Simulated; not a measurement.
# Monolayer CaBrCl (1H type, a generated structure): what a tunnelling microscope would see

The task: relax monolayer CaBrCl (1H type, a generated structure) and compute the vacuum tail of its states by energy, as an STM tip samples it.

Computed with an electronic-structure code (DFT PBE+D3(BJ), scalar-relativistic, plane waves, PAW, unless a step's input says otherwise).

**1. The starting structure**

The structure is trigonal, space group P3m1 (No. 156). Conventional cell: a = 3.690 Å, b = 3.690 Å, c = 21.464 Å, α = 90.00°, β = 90.00°, γ = 120.00°. Ca (site symmetry 3m) has 3 Cl at 2.75 Å and 3 Br at 2.75 Å as nearest neighbours. Around Cl (site symmetry 3m) lie 3 Ca at 2.75 Å. Around Br (site symmetry 3m) lie 3 Ca at 2.75 Å.

Structure file:

```xyz
3
Lattice="3.6895 0.0000 0.0000 -1.8448 3.1952 0.0000 0.0000 0.0000 21.4638" Properties=species:S:1:pos:R:3 pbc="T T T"
Ca    0.0000    0.0000   10.7319
Cl    0.0000    2.1302   12.4638
Br    0.0000    2.1302    9.0000
```

Free-standing sheet.

**2. Relaxing the sheet and its cell in the plane**

input.yaml

```yaml
crystal:
  lattice:
    - [3.68953856, 0.0, 0.0]
    - [-1.84476928, 3.19523412, 0.0]
    - [0.0, 0.0, 21.4638191244]
  atoms:
    - { symbol: Ca, position: [0.0, 0.0, 0.5] }
    - { symbol: Cl, position: [0.33333333, 0.66666667, 0.5806897203] }
    - { symbol: Br, position: [0.33333333, 0.66666667, 0.4193102797] }
basis:
  ecutwfc: 420.0
  fft_grid_basis: typed
kpoints:
  mp_grid: { grid: [12, 12, 1] }
hamiltonian:
  xc: pbe
  dispersion: d3bj
scf:
  occupations: { method: gaussian, width: 0.05 }
output:
  forces: true
  eigenvalues: true
  stress: true
efield:
  axis: 3
  dipole_correction: true
  ramp_width: 0.04
relax:
  adjacent_minimum: "off"
  f_tol: 0.02
  max_steps: 60
  cell: { fix: [c, alpha, beta], stress_tol: 0.05 }
```

The run is started by

```console
> dft run input.yaml --threads 1 --pin off --max-ram 2211MiB --backend cpu --events-out ev --progress --plain --runs-dir out
```

Output:

```text
Warning: RAYON_NUM_THREADS=1 ignored (pool sized by the plan → 1); use --threads N
Engine: dft, aarch64-unknown-linux-gnu
Pseudopotentials: kind: paw
Pseudopotential: Ca, paw, valence charge 10, recommended cutoff 420 eV (normal), Ca.paw
Pseudopotential: Cl, paw, valence charge 7, recommended cutoff 420 eV (normal), Cl.paw
Pseudopotential: Br, paw, valence charge 7, recommended cutoff 420 eV (normal), Br.paw
Functional definition: PBE
  parameter kappa = 0.804
  parameter beta = 0.06672455060314922
  exchange = pbe_x(kappa = kappa, mu = beta*pi^2/3)
  correlation = pbe_c(beta = beta)
Crystal: 3 atoms, lattice volume = 253.036 Å³
Basis set: ecut = 420 eV, 4955 PW (Γ), exchange–correlation on 50×50×288 points (8 copies of the dense FFT grid, shifted against one another)
Bands: 16, of which v1, the nominal top of the filled ones, is band 12 counted from 1 (11 counted from 0)
Symmetry: 6 space group operations
Space group: P3m1 (ITA 156), of the structure as read, at distance tolerance 6.3e-5 Å
k-points: 19 of 144 (time reversal used)
Non-local potential: Ca, projectors of the file, l = 0: 3, l = 1: 2, l = 2: 2
Non-local potential: Cl, projectors of the file, l = 0: 2, l = 1: 2, l = 2: 2
Non-local potential: Br, projectors of the file, l = 0: 2, l = 1: 2, l = 2: 2
PAW form: soft (Blöchl's): semilocal exchange-correlation on the pseudo side does not see the compensation charge
PAW one-centre angular grid: Ca, 110 points (default); XC on 64 Gauss nodes
PAW one-centre angular grid: Cl, 110 points (default); XC on 64 Gauss nodes
PAW one-centre angular grid: Br, 110 points (default); XC on 64 Gauss nodes
Initial density: superposition of atomic densities (neutral atoms: chi_scale 0, normalization atom), corrected by the library's trained network
Initial wavefunctions: pseudopotential atomic-orbital guess
Functional: x = pbe(κ = 0.804, μ = 0.2195149727645171), c = pbe(β = 0.06672455060314922)
SCF iter   1: F=—  HF=-5686.030248 eV  |F-HF|=—  |Δ(HF+E_count)|=         —  Δρ=8.86e-4  dr2=5.81e-3  ethr=1.77e-3  p=-0.066 e·Å  D=-4.71e-2 V/Å  ΔV_dip=1.01 eV  dr2_dipole=3.83e-4  V_vac-E_F(+/−)=6.11/5.10 eV  ⟨swp⟩=14.2  Hψ=3015  notcnv=0
efield: sawtooth ramp at fractional position 0.9800 (placed from the atoms, in the widest stretch of the axis that holds none; the zero of the levels goes with the place), width 0.0400; the density the first Hamiltonian is built on has a dipole p = -0.066 e·Å; the dipole correction subtracts the counter field D = -4.71e-2 V/Å, which shifts the + side's vacuum level by +1.01 eV against the − side's; the planar-averaged density in the ramp window peaks in size at 3.4e-6 e/Å³
preconditioner: auto → none  [insulator: Δε(μ)=4.089 eV  Ē_g=10.375 eV  σ=0.050 eV  W_gap=1.00  n_scr=12 (ndim 8)  ℏωp=9.3 eV  f_vac=0.673  D(μ)=0.00/eV (n_scr^D=0)  ε∞_Penn≈1.8]
SCF iter   2: F=—  HF=-5686.030722 eV  |F-HF|=—  |Δ(HF+E_count)|=   4.74e-4  Δρ=6.35e-4  dr2=3.06e-3  ethr=2.42e-5  p=-0.050 e·Å  D=-3.54e-2 V/Å  ΔV_dip=0.76 eV  dr2_dipole=6.13e-4  V_vac-E_F(+/−)=5.99/5.23 eV  ⟨swp⟩=2.4  Hψ=718  notcnv=0
SCF iter   3: F=—  HF=-5686.030165 eV  |F-HF|=—  |Δ(HF+E_count)|=   5.56e-4  Δρ=2.53e-4  dr2=3.67e-4  ethr=1.28e-5  p=-0.062 e·Å  D=-4.41e-2 V/Å  ΔV_dip=0.95 eV  dr2_dipole=5.84e-5  V_vac-E_F(+/−)=6.14/5.19 eV  ⟨swp⟩=2.0  Hψ=400  notcnv=0
SCF iter   4: F=—  HF=-5686.030343 eV  |F-HF|=—  |Δ(HF+E_count)|=   1.77e-4  Δρ=1.22e-4  dr2=4.97e-5  ethr=1.53e-6  p=-0.058 e·Å  D=-4.18e-2 V/Å  ΔV_dip=0.90 eV  dr2_dipole=4.22e-7  V_vac-E_F(+/−)=6.14/5.25 eV  ⟨swp⟩=2.2  Hψ=420  notcnv=0
SCF iter   5: F=—  HF=-5686.030542 eV  |F-HF|=—  |Δ(HF+E_count)|=   1.99e-4  Δρ=4.08e-5  dr2=7.27e-6  ethr=2.07e-7  p=-0.059 e·Å  D=-4.20e-2 V/Å  ΔV_dip=0.90 eV  dr2_dipole=1.21e-7  V_vac-E_F(+/−)=6.16/5.26 eV  ⟨swp⟩=2.9  Hψ=595  notcnv=0
SCF iter   6: F=—  HF=-5686.030565 eV  |F-HF|=—  |Δ(HF+E_count)|=   2.29e-5  Δρ=1.54e-5  dr2=1.16e-6  ethr=3.03e-8  p=-0.059 e·Å  D=-4.19e-2 V/Å  ΔV_dip=0.90 eV  dr2_dipole=1.45e-8  V_vac-E_F(+/−)=6.17/5.27 eV  ⟨swp⟩=2.5  Hψ=478  notcnv=0
SCF iter   7: F=—  HF=-5686.030568 eV  |F-HF|=—  |Δ(HF+E_count)|=   3.05e-6  Δρ=5.56e-6  dr2=1.18e-7  ethr=4.83e-9  p=-0.059 e·Å  D=-4.19e-2 V/Å  ΔV_dip=0.90 eV  dr2_dipole=1.13e-9  V_vac-E_F(+/−)=6.17/5.27 eV  ⟨swp⟩=2.0  Hψ=420  notcnv=0
SCF iter   8: F=-5686.030569 eV  HF=-5686.030569 eV  |F-HF|=8.42e-9  |Δ(HF+E_count)|=   3.98e-7  Δρ=1.20e-6  dr2=4.04e-9  ethr=4.17e-10  p=-0.059 e·Å  D=-4.20e-2 V/Å  ΔV_dip=0.90 eV  dr2_dipole=7.50e-11  V_vac-E_F(+/−)=6.17/5.27 eV  ⟨swp⟩=8.4  Hψ=1591  notcnv=0
SCF 1 converged in 8 iterations: F = -5686.030569 eV  dr2 = 4.04e-9
relax step   1: F+E_penalty+E_count = -5686.03056866 eV  Δ(F+E_penalty+E_count) = +0.000e0 eV  max|allowed force component| = 1.339e0 eV/Å  Δτ_max = 0.0000 Å  P = +1.558 GPa  Ω = 253.036 Å³  fix = [c, alpha, beta]  reactions: c +0.529 GPa  (8 SCF iters, dr2 threshold 1.00e-7 eV, accepted)
[... 18 lines left out ...]
relax step   2: F+E_penalty+E_count = -5686.25551160 eV  Δ(F+E_penalty+E_count) = -2.249e-1 eV  max|allowed force component| = 8.293e-1 eV/Å  Δτ_max = 0.1315 Å  P = +0.399 GPa  Ω = 278.257 Å³  energy of the carried Pulay correction = -3.527e-4 eV  fix = [c, alpha, beta]  reactions: c -0.051 GPa  (9 SCF iters, dr2 threshold 3.00e-7 eV, accepted)
[... 13 lines left out ...]
relax step   3: F+E_penalty+E_count = -5686.30889938 eV  Δ(F+E_penalty+E_count) = -5.339e-2 eV  max|allowed force component| = 2.036e-1 eV/Å  Δτ_max = 0.0462 Å  P = +0.186 GPa  Ω = 287.903 Å³  energy of the carried Pulay correction = -4.789e-4 eV  fix = [c, alpha, beta]  reactions: c +0.132 GPa  (7 SCF iters, dr2 threshold 3.00e-7 eV, accepted)
[... 12 lines left out ...]
relax step   4: F+E_penalty+E_count = -5686.31427533 eV  Δ(F+E_penalty+E_count) = -5.376e-3 eV  max|allowed force component| = 1.168e-2 eV/Å  Δτ_max = 0.0143 Å  P = +0.016 GPa  Ω = 291.483 Å³  energy of the carried Pulay correction = -5.247e-4 eV  fix = [c, alpha, beta]  reactions: c -0.017 GPa  (6 SCF iters, dr2 threshold 3.00e-7 eV, accepted)
[... 14 lines left out ...]
relax step   5: F+E_penalty+E_count = -5686.31495425 eV  Δ(F+E_penalty+E_count) = -6.789e-4 eV  max|allowed force component| = 1.180e-2 eV/Å  Δτ_max = 0.0000 Å  P = +0.019 GPa  Ω = 291.483 Å³  fix = [c, alpha, beta]  reactions: c -0.017 GPa  stress off target by 3.63e-2 GPa on what of the cell is left free  SCF on the basis re-selected at this cell (its energy is not comparable with the rows above)  (7 SCF iters)
basis re-selected at this cell: Δ(F+E_penalty+E_count) = -6.789e-4 eV, ΔP = +0.003 GPa vs the last step (what re-selecting the basis moved, of the pressure what is left beyond the Pulay correction that the steps carried, after the strain that the cell walked since its last selection, with what the two solves' SCF thresholds leave and, on support functions, any second-order correction that the steps lacked; it is no measure of the basis error at this ecutwfc). The dense FFT grid was sized anew with the basis: this SCF ran on 27×27×144 points, the steps before it on 25×25×144, so part of this shift can come from that change (see relax.cell in the input reference). This SCF's stress stands 3.63e-2 GPa from its target on what of the cell is left free (relax.cell.stress_tol is 5.00e-2 GPa) and its largest allowed force component is 1.18e-2 eV/Å (relax.f_tol is 2.00e-2 eV/Å): within both
SCF converged after 7 iterations
Free energy (F): -5686.314954 eV
Harris-Foulkes:  -5686.314954 eV  (|F-HF|=2.62e-10)
Internal energy: -5686.314954 eV  (E = F + TS)
E sigma→0 (E₀):  -5686.314954 eV
Fermi energy:    -2.506575 eV
Dipole field:    D = 0.005730 V/Å  (p = 0.009230 e·Å, saw-weighted, corrected)
Work function:   Φ+ = 5.4793 eV   Φ− = 5.6023 eV
Levels:          The Fermi level and band energies are counted from a zero that moves with the ramp; work functions are not
--- Per-component energies (eV) ---
  E_band       = -375.335445
  E_kinetic    = 573.349552
  E_local      = -9461.421102  (includes V_loc(G=0)·N_el)
  E_nonlocal   = 162.283244
  E_hartree    = 4410.794728
  E_xc         = -509.959160
  E_vxc        = -398.155061  (∫ρ·V_xc dr)
  E_paw        = -3764.274753  (= ΣΔE_a)
  E_vpaw       = -72.980421  (= ΣTr[D̂ρ^β])
  E_aug_tail   = 0.000083  (compensation charges beyond the density's cutoff)
  E_efield     = 0.000026  (sawtooth field / dipole correction)
  E_vefield    = -0.001259  (∫n·V_field dr)
  E_ewald      = 2903.423396
  E_disp       = -0.510970  (pairwise vdW)
  E_smearing   = -0.000000  (= −TS)
  E_closure    = -0.000000  (closes the sum)
  Σ components = -5686.314954   (vs F -5686.314954, Δ=0.00e0)
--- Forces (eV/Å), atoms counted from 1 ---
  atom   1  Ca    -0.00000000    -0.00000000    -0.00725831
  atom   2  Cl     0.00000000    -0.00000000    -0.00453829
  atom   3  Br     0.00000000    -0.00000000     0.01179795
  max |Σ_I F_I| component: 1.35e-6 eV/Å
--- Stress (GPa, compression-positive) ---
        0.036330       0.000000       0.000000
        0.000000       0.036330       0.000000
        0.000000       0.000000      -0.017099
  P = ⅓ Tr σ = 0.0185 GPa (0.185 kbar)
--- Band table (eV; the first three rows and the last of 19) ---
  k-point 0: bands = ["-43.6052", "-24.6190", "-24.6039", "-24.6039", "-17.9764", "-17.2821", "-7.0395", "-5.7871", "-5.7871", "-5.0201", "-4.6009", "-4.6009", "0.2580", "0.8919", "1.2678", "1.2678"]
  k-point 1: bands = ["-43.6046", "-24.6170", "-24.6127", "-24.6058", "-17.9596", "-17.2714", "-7.0034", "-5.8950", "-5.7991", "-5.0141", "-4.7532", "-4.6337", "0.3504", "0.8975", "1.3080", "1.3261"]
  k-point 2: bands = ["-43.6029", "-24.6414", "-24.6108", "-24.6066", "-17.9144", "-17.2409", "-6.9056", "-6.1631", "-5.8328", "-5.1794", "-4.9470", "-4.7188", "0.2185", "1.3014", "1.4159", "1.4304"]
  k-point 18: bands = ["-43.5948", "-24.7254", "-24.6774", "-24.5647", "-17.7205", "-17.0640", "-6.6704", "-6.6127", "-6.4373", "-6.0382", "-5.7493", "-4.8789", "0.0954", "1.5287", "2.3235", "2.3525"]
--- Relaxed structure (4 steps of the walk, 4 accepted, 1 SCFs on fresh bases) ---
  F+E_penalty+E_count = -5686.31495425 eV   max|allowed force component| = 1.180e-2 eV/Å   (the final SCF, on the basis selected at the relaxed cell)
  cell:  # Å, volume = 291.4831 Å³
    - [3.959933639296538, 0.0, 5.930695058428951e-80]
    - [-1.979966819648269, 3.429403128931366, 5.952793467352418e-81]
    - [3.450170366021065e-79, 2.3918325966199994e-79, 21.4638191244]
  atoms:
    - { symbol: Ca, position: [-3.547635181003618e-17, -2.4671622953265837e-17, 0.5035558594957834] }
    - { symbol: Cl, position: [0.33333333333333337, 0.6666666666666666, 0.5769966762484009] }
    - { symbol: Br, position: [0.33333333333333337, 0.6666666666666666, 0.41944746425581564] }
```

Wall time 43 s (1 thread of Arm Neoverse V2, shared host); peak memory 0.45 GiB.

Relaxation path:

| step | E - E(step 1) (eV/cell) | largest force component (eV/Å) |
| --- | --- | --- |
| 1 | 0.0000 | 1.3388 |
| 2 | -0.2249 | 0.8293 |
| 3 | -0.2783 | 0.2036 |
| 4 | -0.2837 | 0.0117 |
| 5 | -0.2844 | 0.0118 |

Step 1 is the start. Step 5 repeats the geometry before it on a plane-wave basis chosen anew for that cell, so its energy need not be comparable with the rows above.


|  | before | after | change |
| --- | --- | --- | --- |
| a (Å) | 3.690 | 3.960 | +7.3 % |
| b (Å) | 3.690 | 3.960 | +7.3 % |
| γ (°) | 120.00 | 120.00 | -0.0 % |
| thickness between outer atoms (Å) | 3.464 | 3.382 | -2.4 % |

A dipole layer in the vacuum cancels the field that periodic copies would set up if the slab's two faces differ.

From the log: gap on the mesh 4.19 eV; dipole along +c 0.009 e·Å per cell.

**3. The cell for the images**

Clean surface before relaxation. Layers, bottom to top:

```
plane  atoms per cell  height over the lowest (Å)
    1              Br                        0.00
    2              Ca                        1.81
    3              Cl                        3.38
```

**4. Relaxing the atoms**

input.yaml

```yaml
crystal:
  lattice:
    - [3.9599336393, 0.0, 0.0]
    - [-1.9799668196, 3.4294031289, 0.0]
    - [0.0, 0.0, 21.3816077894]
  atoms:
    - { symbol: Ca, position: [0.0, 0.0, 0.5053542974] }
    - { symbol: Cl, position: [0.3333333333, 0.6666666667, 0.5790774909] }
    - { symbol: Br, position: [0.3333333333, 0.6666666667, 0.4209225091] }
basis:
  ecutwfc: 420.0
  fft_grid_basis: typed
kpoints:
  mp_grid: { grid: [9, 9, 1] }
hamiltonian:
  xc: pbe
  dispersion: d3bj
scf:
  occupations: { method: gaussian, width: 0.05 }
output:
  forces: true
  eigenvalues: true
efield:
  axis: 3
  dipole_correction: true
  ramp_width: 0.04
relax:
  adjacent_minimum: "off"
  f_tol: 0.04
  max_steps: 40
```

The run is started by

```console
> dft run input.yaml --threads 1 --pin off --max-ram 2211MiB --backend cpu --events-out ev --progress --plain --runs-dir out
```

Output:

```text
Warning: RAYON_NUM_THREADS=1 ignored (pool sized by the plan → 1); use --threads N
[... 10 set-up lines as earlier in the session ...]
Crystal: 3 atoms, lattice volume = 290.367 Å³
Basis set: ecut = 420 eV, 5747 PW (Γ), exchange–correlation on 54×54×288 points (8 copies of the dense FFT grid, shifted against one another)
Bands: 16, of which v1, the nominal top of the filled ones, is band 12 counted from 1 (11 counted from 0)
[... 1 set-up line as earlier in the session ...]
Space group: P3m1 (ITA 156), of the structure as read, at distance tolerance 6.6e-5 Å
k-points: 12 of 81 (time reversal used)
[... 10 set-up lines as earlier in the session ...]
SCF iter   1: F=—  HF=-5686.313849 eV  |F-HF|=—  |Δ(HF+E_count)|=         —  Δρ=7.78e-4  dr2=5.04e-3  ethr=1.77e-3  p=0.026 e·Å  D=1.60e-2 V/Å  ΔV_dip=-0.34 eV  dr2_dipole=5.43e-4  V_vac-E_F(+/−)=5.20/5.55 eV  ⟨swp⟩=15.3  Hψ=1981  notcnv=0
efield: sawtooth ramp at fractional position 0.9800 (placed from the atoms, in the widest stretch of the axis that holds none; the zero of the levels goes with the place), width 0.0400; the density the first Hamiltonian is built on has a dipole p = 0.026 e·Å; the dipole correction subtracts the counter field D = 1.60e-2 V/Å, which shifts the + side's vacuum level by -0.34 eV against the − side's; the planar-averaged density in the ramp window peaks in size at 4.4e-6 e/Å³
preconditioner: auto → none  [insulator: Δε(μ)=4.118 eV  Ē_g=10.063 eV  σ=0.050 eV  W_gap=1.00  n_scr=12 (ndim 8)  ℏωp=8.7 eV  f_vac=0.679  D(μ)=0.00/eV (n_scr^D=0)  ε∞_Penn≈1.8]
SCF iter   2: F=—  HF=-5686.314864 eV  |F-HF|=—  |Δ(HF+E_count)|=   1.01e-3  Δρ=4.87e-4  dr2=2.45e-3  ethr=2.10e-5  p=0.005 e·Å  D=2.97e-3 V/Å  ΔV_dip=-0.06 eV  dr2_dipole=2.84e-4  V_vac-E_F(+/−)=5.42/5.48 eV  ⟨swp⟩=2.7  Hψ=468  notcnv=0
SCF iter   3: F=—  HF=-5686.314520 eV  |F-HF|=—  |Δ(HF+E_count)|=   3.44e-4  Δρ=2.20e-4  dr2=3.12e-4  ethr=1.02e-5  p=0.015 e·Å  D=9.06e-3 V/Å  ΔV_dip=-0.19 eV  dr2_dipole=5.89e-5  V_vac-E_F(+/−)=5.38/5.57 eV  ⟨swp⟩=2.0  Hψ=236  notcnv=0
SCF iter   4: F=—  HF=-5686.314803 eV  |F-HF|=—  |Δ(HF+E_count)|=   2.83e-4  Δρ=1.01e-4  dr2=5.24e-5  ethr=1.30e-6  p=0.010 e·Å  D=5.96e-3 V/Å  ΔV_dip=-0.13 eV  dr2_dipole=5.95e-7  V_vac-E_F(+/−)=5.45/5.58 eV  ⟨swp⟩=2.1  Hψ=275  notcnv=0
SCF iter   5: F=—  HF=-5686.314947 eV  |F-HF|=—  |Δ(HF+E_count)|=   1.44e-4  Δρ=3.29e-5  dr2=3.37e-6  ethr=1.67e-7  p=0.009 e·Å  D=5.85e-3 V/Å  ΔV_dip=-0.13 eV  dr2_dipole=8.85e-9  V_vac-E_F(+/−)=5.47/5.59 eV  ⟨swp⟩=6.7  Hψ=1119  notcnv=0
SCF iter   6: F=-5686.314966 eV  HF=-5686.314966 eV  |F-HF|=6.61e-7  |Δ(HF+E_count)|=   1.88e-5  Δρ=7.42e-6  dr2=1.54e-7  ethr=1.40e-8  p=0.009 e·Å  D=5.77e-3 V/Å  ΔV_dip=-0.12 eV  dr2_dipole=2.48e-9  V_vac-E_F(+/−)=5.47/5.60 eV  ⟨swp⟩=4.3  Hψ=865  notcnv=0
SCF 1 converged in 6 iterations: F = -5686.314966 eV  dr2 = 1.54e-7
relax step   1: F+E_penalty+E_count = -5686.31496642 eV  Δ(F+E_penalty+E_count) = +0.000e0 eV  max|allowed force component| = 1.186e-2 eV/Å  Δτ_max = 0.0000 Å  (6 SCF iters, dr2 threshold 4.00e-5 eV, accepted)
Initial density: handed on by an earlier stage of this run
Initial wavefunctions: those handed on with the density
iter 1 solved again at ethr=6.53e-10 eV; its pass at ethr=3.10e-3 eV (dr2=1.57e-7 eV) is discarded
SCF iter   1: F=—  HF=-5686.314968 eV  |F-HF|=—  |Δ(HF+E_count)|=         —  Δρ=7.47e-6  dr2=1.57e-7  ethr=6.53e-10  p=0.009 e·Å  D=5.77e-3 V/Å  ΔV_dip=-0.12 eV  dr2_dipole=2.10e-9  V_vac-E_F(+/−)=5.47/5.60 eV  ⟨swp⟩=1.0  Hψ=672  notcnv=0
efield: sawtooth ramp at fractional position 0.9800 (handed on by an earlier solve), width 0.0400; the density the first Hamiltonian is built on has a dipole p = 0.009 e·Å; the dipole correction subtracts the counter field D = 5.77e-3 V/Å, which shifts the + side's vacuum level by -0.12 eV against the − side's; the planar-averaged density in the ramp window peaks in size at 1.4e-7 e/Å³
preconditioner: auto → none  [insulator: Δε(μ)=4.202 eV  Ē_g=10.097 eV  σ=0.050 eV  W_gap=1.00  n_scr=12 (ndim 8)  ℏωp=8.7 eV  f_vac=0.677  D(μ)=0.00/eV (n_scr^D=0)  ε∞_Penn≈1.7]
SCF iter   2: F=-5686.314966 eV  HF=-5686.314966 eV  |F-HF|=1.64e-7  |Δ(HF+E_count)|=   1.24e-6  Δρ=3.98e-6  dr2=5.59e-8  ethr=4.17e-10  p=0.009 e·Å  D=5.74e-3 V/Å  ΔV_dip=-0.12 eV  dr2_dipole=2.29e-9  V_vac-E_F(+/−)=5.47/5.60 eV  ⟨swp⟩=4.1  Hψ=854  notcnv=0
SCF 2 converged in 2 iterations: F = -5686.314966 eV  dr2 = 5.59e-8
relax step   2: F+E_penalty+E_count = -5686.31496646 eV  Δ(F+E_penalty+E_count) = -3.908e-8 eV  max|allowed force component| = 1.164e-2 eV/Å  Δτ_max = 0.0000 Å  (2 SCF iters, accepted)
SCF converged after 2 iterations
Free energy (F): -5686.314966 eV
Harris-Foulkes:  -5686.314966 eV  (|F-HF|=1.64e-7)
Internal energy: -5686.314966 eV  (E = F + TS)
E sigma→0 (E₀):  -5686.314966 eV
Fermi energy:    -2.488201 eV
Dipole field:    D = 0.005798 V/Å  (p = 0.009303 e·Å, saw-weighted, corrected)
Work function:   Φ+ = 5.4720 eV   Φ− = 5.5959 eV
Levels:          The Fermi level and band energies are counted from a zero that moves with the ramp; work functions are not
--- Per-component energies (eV) ---
  E_band       = -375.052293
  E_kinetic    = 573.349853
  E_local      = -9411.411836  (includes V_loc(G=0)·N_el)
  E_nonlocal   = 162.283402
  E_hartree    = 4385.927039
  E_xc         = -509.959414
  E_vxc        = -398.155348  (∫ρ·V_xc dr)
  E_paw        = -3764.274665  (= ΣΔE_a)
  E_vpaw       = -72.980468  (= ΣTr[D̂ρ^β])
  E_aug_tail   = 0.000083  (compensation charges beyond the density's cutoff)
  E_efield     = 0.000027  (sawtooth field / dipole correction)
  E_vefield    = -0.006583  (∫n·V_field dr)
  E_ewald      = 2878.281525
  E_disp       = -0.510980  (pairwise vdW)
  E_smearing   = -0.000000  (= −TS)
  E_closure    = -0.000000  (closes the sum)
  Σ components = -5686.314966   (vs F -5686.314966, Δ=0.00e0)
--- Forces (eV/Å), atoms counted from 1 ---
  atom   1  Ca    -0.00000000     0.00000000    -0.00708383
  atom   2  Cl    -0.00000000     0.00000000    -0.00452729
  atom   3  Br    -0.00000000     0.00000000     0.01165896
  max |Σ_I F_I| component: 4.78e-5 eV/Å
--- Band table (eV; the first three rows and the last of 12) ---
  k-point 0: bands = ["-43.5933", "-24.6071", "-24.5920", "-24.5920", "-17.9646", "-17.2704", "-7.0277", "-5.7753", "-5.7753", "-5.0083", "-4.5893", "-4.5893", "0.2698", "0.9038", "1.2797", "1.2797"]
  k-point 1: bands = ["-43.5923", "-24.6102", "-24.6008", "-24.5952", "-17.9352", "-17.2516", "-6.9648", "-5.9598", "-5.7962", "-5.0085", "-4.8390", "-4.6460", "0.3587", "0.9919", "1.3514", "1.3682"]
  k-point 2: bands = ["-43.5895", "-24.6534", "-24.6035", "-24.5870", "-17.8635", "-17.2003", "-6.8097", "-6.3653", "-5.8523", "-5.4551", "-4.9289", "-4.7779", "0.0469", "1.4200", "1.5692", "1.6735"]
  k-point 11: bands = ["-43.5829", "-24.7135", "-24.6655", "-24.5528", "-17.7086", "-17.0523", "-6.6585", "-6.6009", "-6.4255", "-6.0266", "-5.7376", "-4.8672", "0.1071", "1.5406", "2.3353", "2.3644"]
--- Relaxed structure (2 steps of the walk, 2 accepted, 0 SCFs on fresh bases) ---
  F+E_penalty+E_count = -5686.31496646 eV   max|allowed force component| = 1.164e-2 eV/Å
  atoms:
    - { symbol: Ca, position: [0.0, -3.7007434155248955e-17, 0.5053542974000002] }
    - { symbol: Cl, position: [0.33333333333333337, 0.6666666666666669, 0.5790774909000002] }
    - { symbol: Br, position: [0.33333333333333337, 0.6666666666666669, 0.4209225091000001] }
```

Run time: 10 s. Hardware: 1 thread of Arm Neoverse V2, shared host; peak memory 0.4 GiB.

Step by step:

```
step  energy from step 1 (eV/cell)  largest force component (eV/Å)
   1                        0.0000                          0.0119
   2                        0.0000                          0.0116
```

Step 1 is the start.

From the log: gap on the mesh 4.20 eV; dipole along +c 0.009 e·Å per cell.

(Part 1 of 2 ends here.)
